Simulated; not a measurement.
**ZrS: stress in a strained cell**

ZrS is deformed so: x and y strained by +3 %, z held. What stress and forces result, by LAPW, PAW and all-electron datasets made for the crystal?

The COD entry's cell or inner coordinates are ideal or old and differ from later refinements, so a difference from it is no clean test against experiment.

Method: DFT PBE, scalar-relativistic.

### 1 The structure to begin with

The structure is cubic, space group Fm-3m (No. 225). The conventional cell has a = 5.250 Å, b = 5.250 Å, c = 5.250 Å, α = 90.00°, β = 90.00°, γ = 90.00°. Zr (site symmetry m-3m) has 6 S at 2.62 Å as nearest neighbours. S (site symmetry m-3m) is surrounded by 6 Zr at 2.62 Å.

As a file:

```
CELL_PARAMETERS angstrom
0.00000 2.62500 2.62500
2.62500 0.00000 2.62500
2.62500 2.62500 0.00000
ATOMIC_POSITIONS crystal
Zr 0.00000 0.00000 0.00000
S 0.50000 0.50000 0.50000
```

Atoms are numbered in the order of the input: Zr1, S2.

### 2 After the deformation

Space group Fm-3m before, I4/mmm after.

### 3 LAPW, all electrons

input.yaml

```yaml
crystal:
  lattice:
    - [0.0, 2.70375, 2.625]
    - [2.70375, 0.0, 2.625]
    - [2.70375, 2.70375, 0.0]
  atoms:
    - { symbol: Zr, position: [0.0, 0.0, 0.0] }
    - { symbol: S, position: [0.5, 0.5, 0.5] }
kpoints:
  mp_grid: { grid: [8, 8, 8] }
scf:
  occupations: { method: fermi_dirac, width: 0.02 }
hamiltonian:
  xc: pbe
  pseudopotentials: { kind: all_electron, lapw: { basis_error: 0.001 } }
output:
  forces: true
  stress: true
  eigenvalues: true
```

### 4 Frozen-core PAW

input.yaml, as its differences from that of step 3:

```diff
@@ -14,3 +14,3 @@
   xc: pbe
-  pseudopotentials: { kind: all_electron, lapw: { basis_error: 0.001 } }
+  pseudopotentials: { kind: paw }
 output:
@@ -19 +19,2 @@
   eigenvalues: true
+  efg: { contact_densities: true }
```

### 5 Datasets made for this crystal

input.yaml, as its differences from that of step 4:

```diff
@@ -14,3 +14,3 @@
   xc: pbe
-  pseudopotentials: { kind: paw }
+  pseudopotentials: { kind: all_electron, datasets: crystal }
 output:
```

(Steps that only read results are left out.)

Q: Predict the outcome of this session. Wanted: pressure; largest shear or deviatoric stress.

As calculated:

| quantity | value |
| --- | --- |
| pressure | LAPW -7.98, PAW -8.01, crystal datasets -7.98 GPa |
| largest shear or deviatoric stress (LAPW) | 3.85 GPa |

The largest part of the stress beyond the pressure is 3.85 GPa in size, in the zz component; the atoms are carried along and not relaxed. No run of the undeformed cell stands beside it, so the pressure holds what the given cell had before the change. PAW: stress within 0.03 GPa of LAPW. Crystal datasets: stress within 0.01 GPa of LAPW.

Time and hardware: 3 timed runs behind this (inputs of 2 atoms) took 3.8 to 10 s of wall time each, on one thread (processor not recorded). The program was a development build.
